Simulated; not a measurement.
**Palladium, beta-Sn type under RPBE: ground state and equation of state**

What does RPBE give for palladium in the beta-Sn type structure? We relax it, solve it on a dense k-mesh, then scale the cell to 7 volumes from 88 to 112 % of the relaxed one and try a fit of the equation of state. The start is antiferromagnetic (alternate layers). The k-meshes are 13×13×9 for the relaxation; 20×20×19 for the dense run; 14×14×13 for the volumes.

Computed with an electronic-structure code (DFT RPBE, plane waves (420 eV) with PAW, scalar-relativistic; PBE-made PAW files, unless a step says otherwise).

### 1 The system as given

It takes space group I4_1/amd (No. 141, tetragonal). Conventional cell: a = 4.837 Å, b = 4.837 Å, c = 2.641 Å, α = 90.00°, β = 90.00°, γ = 90.00°. Around Pd (site symmetry -4m2) lie 6 Pd at 2.51 to 2.64 Å.

Coordinates:

```
Pd
1.0
    -2.41859    2.41859    1.32055
     2.41859   -2.41859    1.32055
     2.41859    2.41859   -1.32055
Pd
2
Direct
  0.00000 0.00000 0.00000
  0.75000 0.25000 0.50000
```

Starting moments (μB): +0.5, -0.5.

### 2 Relaxing cell and atoms

Input file input.yaml:

```yaml
crystal:
  lattice:
    - [-2.4185932053, 2.4185932053, 1.3205518901]
    - [2.4185932053, -2.4185932053, 1.3205518901]
    - [2.4185932053, 2.4185932053, -1.3205518901]
  atoms:
    - { symbol: Pd, position: [0.0, 0.0, 0.0], spin: 0.5 }
    - { symbol: Pd, position: [0.75, 0.25, 0.5], spin: -0.5 }
hamiltonian:
  xc: rpbe
  pseudopotentials:
    kind: paw
    paw:
      Pd: "pseudopotentials/Pd.paw"
basis:
  ecutwfc: 420
  fft_grid_basis: typed
kpoints:
  mp_grid: { grid: [13, 13, 9], shift: [0, 0, 0] }
magnetization:
  spin_polarized: true
scf:
  occupations: { method: fermi_dirac, width: 0.05 }
relax:
  max_steps: 60
  f_tol: 0.01
  cell: {}
```

On the command line:

```bash
> dft run input.yaml --threads 2 --pin off --max-ram 5120MiB --backend cpu --events-out ev --progress --plain --runs-dir out
```

Output:

```text
Warning: crystal.symmetry: narrowed to the stabiliser of the k-point mesh — unitary ops 8 → 2; excluded 6 operations that carry a point of the 13×13×9 mesh (shift [0, 0, 0]) off the mesh (the run samples exactly the mesh kpoints.mp_grid names, as under crystal.symmetry.detect: false, and its converged state has the mesh's symmetry, not the crystal's; ε∞, the Born charges and the force constants of a linear response (`dielectric:` by the response, `phonons.method: dfpt`) are averaged over those of the crystal's operations that the state keeps within a tolerance, where `mesh_tensors`, `unaveraged_element` or `gamma_mean_max_change_ev_ang2` stands beside them; a row that `dielectric.field_direction` solves alone is averaged likewise, with nothing beside; a Γ-centred mesh of equal divisions is mapped onto itself by every operation and keeps the whole group, as does a half-shifted one under kpoints.further_shifts: images)
Warning: RAYON_NUM_THREADS=2 ignored (pool sized by the plan → 2); use --threads N
Engine: dft, aarch64-unknown-linux-gnu
Pseudopotentials: kind: paw
Pseudopotential: Pd, paw, valence charge 18, recommended cutoff 420 eV (normal), <dir>
Functional definition: RPBE
  parameter kappa = 0.804
  parameter beta = 0.06672455060314922
  exchange = rpbe_x(kappa = kappa, mu = beta*pi^2/3)
  correlation = pbe_c(beta = beta)
Crystal: 2 atoms, lattice volume = 30.899 Å³
Basis set: ecut = 420 eV, 601 PW (Γ), exchange–correlation on 50×50×50 points (8 copies of the dense FFT grid, shifted against one another)
Bands: 23, of which v1, the nominal top of the filled ones, is band 18 counted from 1 (17 counted from 0)
Symmetry: 2 space group operations
k-points: 413 of 1521 (time reversal used)
Non-local potential: Pd, projectors of the file, l = 0: 2, l = 1: 2, l = 2: 2, l = 3: 1
PAW form: soft (Blöchl's): semilocal exchange-correlation on the pseudo side does not see the compensation charge
PAW frozen core: Pd, regenerated for the run's functional, and the local potential with it (the file was generated under x = pbe(κ = 0.804, μ = 0.2195149727645171), c = pbe(β = 0.06672455060314922))
PAW one-centre angular grid: Pd, 590 points (default); XC on 64 Gauss nodes
Initial density: superposition of atomic densities (chi_scale 0.1, normalization cell)
Starting moments: Σ|m| = 1 μB on 2 of 2 sites
Initial wavefunctions: pseudopotential atomic-orbital guess
Functional: x = rpbe, c = pbe(β = 0.06672455060314922)
SCF iter   1: F=—  HF=-13961.724692 eV  |F-HF|=—  |Δ(HF+E_count)|=         —  Δρ=7.50e-2 (↑7.50e-2 ↓7.50e-2)  dr2=5.94e0  dr2_m=2.16e-1  M=-0.000 μB ∫|m|=0.221 μB  β_m=0.30  ethr=3.10e-3  ⟨swp⟩=5.3  Hψ=79196  notcnv=0
preconditioner: auto → Kerker (q_TF=auto, 2.799 Å⁻¹)  [metal: Δε(μ)=0.002 eV  Ē_g=9.971 eV  σ=0.050 eV  W_gap=0.01  n_scr=16 (ndim 8)  ℏωp=29.9 eV  f_vac=0.000  D(μ)=2.57/eV (n_scr^D=36)]
spin=Collinear: Kerker preconditioning applied to the charge; magnetization (m = ρ↑ − ρ↓) channel mixes plain (no charge-response kernel on spin).
SCF iter   2: F=—  HF=-13960.750366 eV  |F-HF|=—  |Δ(HF+E_count)|=   9.74e-1  Δρ=4.65e-2 (↑4.65e-2 ↓4.65e-2)  dr2=2.08e0  dr2_m=1.27e-1  M=0.000 μB ∫|m|=0.167 μB  β_m=0.30  ethr=3.10e-3  ⟨swp⟩=2.8  Hψ=38552  notcnv=0  defer=200
SCF iter   3: F=—  HF=-13960.263263 eV  |F-HF|=—  |Δ(HF+E_count)|=   4.87e-1  Δρ=2.14e-2 (↑2.14e-2 ↓2.14e-2)  dr2=1.06e-1  dr2_m=7.51e-2  M=0.000 μB ∫|m|=0.123 μB  β_m=0.30  ethr=3.10e-3  ⟨swp⟩=2.1  Hψ=31054  notcnv=0  defer=200
SCF iter   4: F=—  HF=-13960.276349 eV  |F-HF|=—  |Δ(HF+E_count)|=   1.31e-2  Δρ=1.27e-2 (↑1.27e-2 ↓1.27e-2)  dr2=5.07e-3  dr2_m=4.40e-2  M=0.000 μB ∫|m|=0.094 μB  β_m=0.30  ethr=2.95e-4  ⟨swp⟩=2.0  Hψ=42678  notcnv=0  defer=266
SCF iter   5: F=—  HF=-13960.283381 eV  |F-HF|=—  |Δ(HF+E_count)|=   7.03e-3  Δρ=9.79e-3 (↑9.79e-3 ↓9.79e-3)  dr2=2.22e-3  dr2_m=2.57e-2  M=0.000 μB ∫|m|=0.073 μB  β_m=0.30  ethr=1.41e-5  ⟨swp⟩=1.1  Hψ=19409  notcnv=0  defer=266
SCF iter   6: F=—  HF=-13960.288108 eV  |F-HF|=—  |Δ(HF+E_count)|=   4.73e-3  Δρ=7.29e-3 (↑7.29e-3 ↓7.29e-3)  dr2=6.51e-5  dr2_m=1.50e-2  M=0.000 μB ∫|m|=0.057 μB  β_m=0.30  ethr=6.16e-6  ⟨swp⟩=2.0  Hψ=29631  notcnv=0  defer=266
SCF iter   7: F=—  HF=-13960.290055 eV  |F-HF|=—  |Δ(HF+E_count)|=   1.95e-3  Δρ=5.59e-3 (↑5.59e-3 ↓5.59e-3)  dr2=2.87e-5  dr2_m=8.82e-3  M=0.000 μB ∫|m|=0.044 μB  β_m=0.30  ethr=1.81e-7  ⟨swp⟩=2.0  Hψ=26910  notcnv=0  defer=266
Mixer restart at iter 7: flushing history
spin-set hold released at iteration 7 (site moments contracting): the magnetisation degrees of freedom join the quasi-Newton model from the next iteration; the mixer history was flushed
SCF iter   8: F=—  HF=-13960.291181 eV  |F-HF|=—  |Δ(HF+E_count)|=   1.13e-3  Δρ=4.28e-3 (↑4.28e-3 ↓4.28e-3)  dr2=2.03e-5  dr2_m=5.18e-3  M=0.000 μB ∫|m|=0.034 μB  β_m=0.65  ethr=7.98e-8  ⟨swp⟩=2.0  Hψ=27262  notcnv=0  defer=266
SCF iter   9: F=—  HF=-13960.292817 eV  |F-HF|=—  |Δ(HF+E_count)|=   1.64e-3  Δρ=1.36e-4 (↑1.36e-4 ↓1.36e-4)  dr2=2.40e-6  dr2_m=4.49e-6  M=0.000 μB ∫|m|=0.001 μB  β_m=0.77  ethr=5.64e-8  ⟨swp⟩=3.0  Hψ=38884  notcnv=0  defer=266
SCF iter  10: F=—  HF=-13960.292820 eV  |F-HF|=—  |Δ(HF+E_count)|=   2.95e-6  Δρ=4.94e-5 (↑4.94e-5 ↓4.93e-5)  dr2=1.35e-7  dr2_m=6.43e-7  M=0.000 μB ∫|m|=0.000 μB  β_m=0.89  ethr=6.66e-9  ⟨swp⟩=2.0  Hψ=30077  notcnv=0  defer=266
SCF iter  11: F=—  HF=-13960.292820 eV  |F-HF|=—  |Δ(HF+E_count)|=   5.18e-7  Δρ=9.24e-6 (↑9.15e-6 ↓9.24e-6)  dr2=4.79e-8  dr2_m=9.72e-9  M=0.000 μB ∫|m|=0.000 μB  β_m=0.87  ethr=2.78e-10  ⟨swp⟩=4.0  Hψ=59203  notcnv=0
SCF iter  12: F=—  HF=-13960.292820 eV  |F-HF|=—  |Δ(HF+E_count)|=   2.14e-9  Δρ=2.56e-6 (↑2.56e-6 ↓2.55e-6)  dr2=7.46e-9  dr2_m=2.09e-10  M=0.000 μB ∫|m|=0.000 μB  β_m=0.93  ethr=1.33e-10  ⟨swp⟩=3.0  Hψ=52240  notcnv=0
SCF iter  13: F=-13960.292820 eV  HF=-13960.292820 eV  |F-HF|=1.58e-10  |Δ(HF+E_count)|=  1.95e-10  Δρ=7.97e-7 (↑7.97e-7 ↓6.95e-7)  dr2=7.21e-10  dr2_m=3.96e-12  M=0.000 μB ∫|m|=0.000 μB  ethr=2.07e-11  ⟨swp⟩=3.0  Hψ=43793  notcnv=0
WARN: the starting moments were not kept: the SCF closed with an absolute magnetisation of 1.2e-6 μB, where they sum to 1 μB in size (2 sites). That is at most 0.1 of that sum. Measured as dr2_m measures the in/out step, that magnetisation stands 3.9e-13 eV from none, at or under the dr2_threshold of 1.0e-7 eV: it is no larger than a step whose dr2_m would equal this threshold. The system may hold no moment; this SCF shows only that its start led to no more than that. To try another start: raise the starting moments (crystal.atoms[].spin, magnetization.per_species, magnetization.initial_magnetization, or on a non-collinear deck that types none of these the spinor_matrix: blocks that start its atoms; where the total moment is fixed, keep their sum and leave initial_magnetization as it is; typed ones take the place of any that the run laid by itself, positive ones on a crystal's lanthanoids without a Hubbard term where scf.initial_density.shell_occupations: [] is typed) or, if the notice of its spin-set hold's release reads "site moments contracting" or "site moments show no strong build", lengthen the hold (scf.mixing.spin_hold: { on: { confirm: 4 } }). Each may lead to a state that holds a moment. A second SCF, from the converged charge density, with the starting moments and any scf.initial_density.shell_occupations laid on it anew, would have followed, and was not run: the deck does not ask for one (magnetization.retry_lost_moments is false, the default). To let it run, set magnetization.retry_lost_moments: true and run the deck again, where that key's refused combinations let it; where memory then withholds it, that run's warning says so.
SCF 1 converged in 13 iterations: F = -13960.292820 eV  dr2 = 7.21e-10
relax step   1: F+E_penalty+E_count = -13960.29282006 eV  Δ(F+E_penalty+E_count) = +0.000e0 eV  max|allowed force component| = 2.935e-4 eV/Å  Δτ_max = 0.0000 Å  P = +20.128 GPa  Ω = 30.899 Å³  (13 SCF iters, dr2 threshold 1.00e-7 eV, accepted)
[... from here on, the SCF cycles and remarks between the steps are left out, and one step in 2 is shown ...]
relax step   2: F+E_penalty+E_count = -13960.50982057 eV  Δ(F+E_penalty+E_count) = -2.170e-1 eV  max|allowed force component| = 8.201e-4 eV/Å  Δτ_max = 0.0000 Å  P = -1.781 GPa  Ω = 35.435 Å³  energy of the carried Pulay correction = -2.474e-3 eV  (8 SCF iters, dr2 threshold 2.00e-7 eV, accepted)
relax step   4: F+E_penalty+E_count = -13960.51532943 eV  Δ(F+E_penalty+E_count) = -7.820e-4 eV  max|allowed force component| = 1.280e-3 eV/Å  Δτ_max = 0.0005 Å  P = -0.265 GPa  Ω = 34.952 Å³  energy of the carried Pulay correction = -2.231e-3 eV  (7 SCF iters, dr2 threshold 2.00e-7 eV, accepted)
relax step   6: F+E_penalty+E_count = -13960.57029003 eV  Δ(F+E_penalty+E_count) = -4.215e-2 eV  max|allowed force component| = 3.850e-3 eV/Å  Δτ_max = 0.0069 Å  P = -1.060 GPa  Ω = 34.481 Å³  energy of the carried Pulay correction = -1.988e-3 eV  (8 SCF iters, dr2 threshold 2.00e-7 eV, accepted)
relax step   8: F+E_penalty+E_count = -13960.68404773 eV  Δ(F+E_penalty+E_count) = -5.788e-2 eV  max|allowed force component| = 6.012e-3 eV/Å  Δτ_max = 0.0060 Å  P = -0.750 GPa  Ω = 32.888 Å³  energy of the carried Pulay correction = -1.136e-3 eV  (8 SCF iters, dr2 threshold 2.00e-7 eV, accepted)
relax step  10: F+E_penalty+E_count = -13960.70847398 eV  Δ(F+E_penalty+E_count) = -5.257e-4 eV  max|allowed force component| = 2.044e-2 eV/Å  Δτ_max = 0.0017 Å  P = -0.287 GPa  Ω = 32.131 Å³  energy of the carried Pulay correction = -7.145e-4 eV  (8 SCF iters, dr2 threshold 2.00e-7 eV, accepted)
relax step  12: F+E_penalty+E_count = -13960.71317988 eV  Δ(F+E_penalty+E_count) = -2.021e-3 eV  max|allowed force component| = 1.448e-2 eV/Å  Δτ_max = 0.0033 Å  P = -0.354 GPa  Ω = 32.355 Å³  energy of the carried Pulay correction = -8.416e-4 eV  (7 SCF iters, dr2 threshold 2.00e-7 eV, accepted)
relax step  14: F+E_penalty+E_count = -13960.71897277 eV  Δ(F+E_penalty+E_count) = +2.039e-3 eV  max|allowed force component| = 5.375e-2 eV/Å  Δτ_max = 0.0106 Å  P = -0.208 GPa  Ω = 32.550 Å³  energy of the carried Pulay correction = -9.569e-4 eV  (8 SCF iters, dr2 threshold 2.00e-7 eV, rejected (line search))
relax step  16: F+E_penalty+E_count = -13960.72256921 eV  Δ(F+E_penalty+E_count) = -7.651e-5 eV  max|allowed force component| = 6.796e-3 eV/Å  Δτ_max = 0.0005 Å  P = -0.041 GPa  Ω = 32.551 Å³  energy of the carried Pulay correction = -9.557e-4 eV  (6 SCF iters, dr2 threshold 2.00e-7 eV, accepted)
relax step  18: F+E_penalty+E_count = -13960.72258674 eV  Δ(F+E_penalty+E_count) = -1.753e-5 eV  max|allowed force component| = 6.033e-4 eV/Å  Δτ_max = 0.0003 Å  P = -0.017 GPa  Ω = 32.548 Å³  energy of the carried Pulay correction = -9.540e-4 eV  (8 SCF iters, accepted)
relax step  20: F+E_penalty+E_count = -13960.79437549 eV  Δ(F+E_penalty+E_count) = -7.178e-2 eV  max|allowed force component| = 4.073e-3 eV/Å  Δτ_max = 0.0000 Å  P = +3.873 GPa  Ω = 32.546 Å³  stress off target by 8.31e0 GPa  SCF on the basis re-selected at this cell (its energy is not comparable with the rows above)  (9 SCF iters)
relax step  22: F+E_penalty+E_count = -13960.87461087 eV  Δ(F+E_penalty+E_count) = -4.260e-2 eV  max|allowed force component| = 6.352e-3 eV/Å  Δτ_max = 0.0034 Å  P = +1.691 GPa  Ω = 32.718 Å³  energy of the carried Pulay correction = -2.354e-4 eV  (9 SCF iters, dr2 threshold 2.00e-7 eV, accepted)
relax step  24: F+E_penalty+E_count = -13960.88577438 eV  Δ(F+E_penalty+E_count) = -5.840e-3 eV  max|allowed force component| = 9.478e-4 eV/Å  Δτ_max = 0.0024 Å  P = +0.235 GPa  Ω = 33.028 Å³  energy of the carried Pulay correction = -4.472e-4 eV  (7 SCF iters, dr2 threshold 2.00e-7 eV, accepted)
relax step  26: F+E_penalty+E_count = -13960.88584677 eV  Δ(F+E_penalty+E_count) = -3.510e-5 eV  max|allowed force component| = 4.433e-4 eV/Å  Δτ_max = 0.0004 Å  P = -0.002 GPa  Ω = 33.087 Å³  energy of the carried Pulay correction = -4.828e-4 eV  (6 SCF iters, dr2 threshold 9.58e-8 eV, accepted)
relax step  28: F+E_penalty+E_count = -13960.88617325 eV  Δ(F+E_penalty+E_count) = -1.244e-5 eV  max|allowed force component| = 1.685e-4 eV/Å  Δτ_max = 0.0001 Å  P = +0.005 GPa  Ω = 33.097 Å³  energy of the carried Pulay correction = -4.228e-6 eV  (5 SCF iters, dr2 threshold 4.94e-8 eV, accepted)
relax step  29: F+E_penalty+E_count = -13960.88617603 eV  Δ(F+E_penalty+E_count) = -2.779e-6 eV  max|allowed force component| = 1.699e-4 eV/Å  Δτ_max = 0.0000 Å  P = +0.005 GPa  Ω = 33.097 Å³  stress off target by 1.27e-2 GPa  SCF on the basis re-selected at this cell (its energy is not comparable with the rows above)  (4 SCF iters)
[... 1 line left out ...]
SCF converged after 4 iterations
Magnetization: -0.0000 μB (18.0000 up, 18.0000 down)
Absolute magnetization: 0.0000 μB (∫|ρ↑−ρ↓|, with the PAW one-centre terms)
Spin contamination: 0.0000 ħ² per cell (⟨S²⟩ above its minimum at these occupations)
Per-site moments (μB) at R_I (Å): [(-2.254539807256745e-8, 1.120738756130441), (1.727576046485983e-8, 1.120738756130441)]
Free energy (F): -13960.886176 eV
Harris-Foulkes:  -13960.886176 eV  (|F-HF|=3.64e-12)
Internal energy: -13960.857221 eV  (E = F + TS)
E sigma→0 (E₀):  -13960.871698 eV
Entropy (-TS):   -0.028955 eV (-14.478 meV/atom)
Fermi energy:    17.114619 eV
--- Per-component energies (eV) ---
  E_band       = -360.327197
  E_kinetic    = 1026.147680
  E_local      = -3901.786142  (includes V_loc(G=0)·N_el)
  E_nonlocal   = 433.205818
  E_hartree    = 1580.997525
  E_xc         = -336.614947
  E_vxc        = -421.479258  (∫ρ·V_xc dr)
  E_paw        = -7516.119467  (= ΣΔE_a)
  E_vpaw       = -658.410838  (= ΣTr[D̂ρ^β])
  E_aug_tail   = 0.000434  (compensation charges beyond the density's cutoff)
  E_ewald      = -5246.470439
  E_core_change = -0.217683  (= ΣΔE_core)
  E_smearing   = -0.028955  (= −TS)
  E_closure    = -0.000000  (closes the sum)
  Σ components = -13960.886176   (vs F -13960.886176, Δ=0.00e0)
--- Forces (eV/Å), atoms counted from 1 ---
  atom   1  Pd     0.00016988    -0.00016988     0.00000000
  atom   2  Pd    -0.00016995     0.00016995     0.00000000
  max |Σ_I F_I| component: 7.02e-8 eV/Å
--- Stress (GPa, compression-positive) ---
        0.007487      -0.005197       0.002222
       -0.005197       0.007487       0.002222
        0.002222       0.002222      -0.000889
  P = ⅓ Tr σ = 0.0047 GPa (0.047 kbar)
--- Relaxed structure (26 steps of the walk, 24 accepted, 3 SCFs on fresh bases) ---
  F+E_penalty+E_count = -13960.88617603 eV   max|allowed force component| = 1.699e-4 eV/Å   (the final SCF, on the basis selected at the relaxed cell)
  cell:  # Å, volume = 33.0968 Å³
    - [-2.941449915254197, 3.3478769096046563, 1.3277245962483555]
    - [3.3478769096046563, -2.941449915254197, 1.3277245962483555]
    - [1.8924428380398877, 1.8924428380398877, -0.5833528117271989]
  atoms:
    - { symbol: Pd, position: [0.007973702563449092, -0.007973702563449092, 0.0] }
    - { symbol: Pd, position: [0.7420262974365508, 0.2579737025634492, 0.49999999999999994] }
```

Run time: 11 min. Hardware: 2 threads of Arm Neoverse V2, shared host; peak memory 0.77 GiB.

Relaxation path:

```csv
step,energy change (meV/atom),largest force (eV/Å),pressure (GPa),volume (Å³/atom),accepted
1,0.00,0.0003,20.13,15.449,yes
2,-108.50,0.0008,-1.78,17.718,yes
3,-110.86,0.0005,-0.42,17.503,yes
4,-111.25,0.0013,-0.26,17.476,yes
5,-117.66,0.0007,1.41,17.146,yes
6,-138.73,0.0039,-1.06,17.241,yes
7,-166.67,0.0018,-0.72,16.860,yes
8,-195.61,0.0060,-0.75,16.444,yes
9,-207.56,0.0263,0.76,15.929,yes
10,-207.83,0.0204,-0.29,16.065,yes
11,-209.17,0.0208,0.00,16.150,yes
12,-210.18,0.0145,-0.35,16.177,yes
13,-214.10,0.0138,-0.11,16.228,yes
14,-213.08,0.0538,-0.21,16.275,no
15,-214.84,0.0083,0.10,16.257,yes
16,-214.87,0.0068,-0.04,16.276,yes
17,-214.86,0.0220,0.01,16.277,no
18,-214.88,0.0006,-0.02,16.274,yes
19,-214.89,0.0008,0.00,16.273,yes
20,-250.78,0.0041,3.87,16.273,yes
21,-269.59,0.0123,2.07,16.404,yes
22,-290.90,0.0064,1.69,16.359,yes
23,-293.56,0.0116,-1.33,16.704,yes
24,-296.48,0.0009,0.24,16.514,yes
25,-296.50,0.0028,-0.09,16.556,yes
26,-296.51,0.0004,0.00,16.544,yes
27,-296.67,0.0004,0.05,16.544,yes
28,-296.68,0.0002,0.01,16.548,yes
29,-296.68,0.0002,0.00,16.548,yes
```

Steps that repeat a cell are solved on a basis chosen anew, so their changes of energy are no gain of the relaxation.

Changes in the cell that was computed:

|  | before | after | change |
| --- | --- | --- | --- |
| a (Å) | 3.666 | 4.650 | +26.8 % |
| b (Å) | 3.666 | 4.650 | +26.8 % |
| c (Å) | 3.666 | 2.739 | -25.3 % |
| α (°) | 97.45 | 90.02 | -7.6 % |
| β (°) | 97.45 | 90.02 | -7.6 % |
| γ (°) | 137.78 | 146.03 | +6.0 % |
| volume (Å³/atom) | 15.449 | 16.548 | +7.1 % |
| shortest distance (Å) | 2.507 | 2.717 | +8.4 % |
| space group (spins left aside) | I4_1/amd | Cmcm | changed |

### 3 Single point on a dense mesh

Input file input.yaml:

```yaml
crystal:
  lattice:
    - [-2.9414499153, 3.3478769096, 1.3277245962]
    - [3.3478769096, -2.9414499153, 1.3277245962]
    - [1.892442838, 1.892442838, -0.5833528117]
  atoms:
    - { symbol: Pd, position: [0.0079737026, 0.9920262974, 1.0], spin: 0.5 }
    - { symbol: Pd, position: [0.7420262974, 0.2579737026, 0.5], spin: -0.5 }
hamiltonian:
  xc: rpbe
  pseudopotentials:
    kind: paw
    paw:
      Pd: "pseudopotentials/Pd.paw"
basis:
  ecutwfc: 420
  fft_grid_basis: typed
kpoints:
  mp_grid: { grid: [20, 20, 19], shift: [0, 0, 0] }
magnetization:
  spin_polarized: true
scf:
  occupations: { method: fermi_dirac, width: 0.05 }
output:
  write_density: true
  write_potential: true
  elf: true
  volumetric_format: npy
```

On the command line:

```bash
> dft run input.yaml --threads 2 --pin off --max-ram 5120MiB --backend cpu --events-out ev --progress --plain --runs-dir out
```

Output, cut to the lines that bear on the results:

```text
Warning: RAYON_NUM_THREADS=2 ignored (pool sized by the plan → 2); use --threads N
[...]
[... 3 set-up lines as earlier in the session ...]
[...]
Crystal: 2 atoms, lattice volume = 33.097 Å³
Basis set: ecut = 420 eV, 655 PW (Γ)
Bands: 23, of which v1, the nominal top of the filled ones, is band 18 counted from 1 (17 counted from 0)
[... 1 set-up line as earlier in the session ...]
Space group: C2 (ITA 5), of the structure as read, at distance tolerance 3.2e-5 Å
Magnetic group: BNS 15.88 (UNI 95), of the structure as read, at distance tolerance 3.2e-5 Å
k-points: 2001 of 7600 (time reversal used)
[...]
Starting moments: Σ|m| = 1 μB on 2 of 2 sites
Starting magnetic order: antiferromagnet; an inversion exchanges its spin sublattices: spin-degenerate at every k-point
[...]
SCF iter  15: F=-13960.885007 eV  HF=-13960.885007 eV  |F-HF|=2.82e-9  |Δ(HF+E_count)|=   2.30e-9  Δρ=1.34e-6 (↑1.34e-6 ↓1.18e-6)  dr2=3.18e-9  dr2_m=8.97e-12  M=0.000 μB ∫|m|=0.000 μB  ethr=3.95e-11  ⟨swp⟩=2.0  Hψ=172061  notcnv=0
[...]
WARN: the starting moments were not kept: the SCF closed with an absolute magnetisation of 2.9e-6 μB, where they sum to 1 μB in size (2 sites). That is at most 0.1 of that sum. Measured as dr2_m measures the in/out step, that magnetisation stands 3.4e-12 eV from none, at or under the [...]
SCF converged after 15 iterations
Magnetization: 0.0000 μB (18.0000 up, 18.0000 down)
Absolute magnetization: 0.0000 μB (∫|ρ↑−ρ↓|, with the PAW one-centre terms)
Spin contamination: 0.0000 ħ² per cell (⟨S²⟩ above its minimum at these occupations)
Per-site moments (μB) at R_I (Å): [(-9.047652503697433e-7, 1.120738756085223), (9.230410943465445e-7, 1.120738756085223)]
Free energy (F): -13960.885007 eV
[...]
E sigma→0 (E₀):  -13960.870894 eV
Entropy (-TS):   -0.028226 eV (-14.113 meV/atom)
Fermi energy:    17.117385 eV
[...]
--- Band table (eV; the first three rows and the last of 4002) ---
[... band rows left out ...]
[...]
```

It took 3.9 min on 2 threads of Arm Neoverse V2, shared host; peak memory 2.5 GiB.

The maps below are laid out on this run's own conventional cell (a, b, c = 2.717, 8.894, 2.739 Å).

Density in a lattice plane of the grid's cell (edges 8.89 and 2.74 Å, at 0.500 of the third edge), which holds Pd. It is the smooth density of the valence electrons, not physical close to the nuclei.

Ten even steps from '0' (0.08 e/Å³) to '9' (13.79 e/Å³):
```
000000000003641000000000
000014630000000000000000
000038961000000000000000
000014630000000000000000
000000000003641000000000
000000000016983000000000
```
Columns run along the first of these edges and rows up along the second, over one cell in 24 and 6 even steps from the bottom left corner. Atoms in the plane (fractional): Pd at (0.51, 0.00), Pd at (0.24, 0.50).

(Part 1 of 2 ends here.)
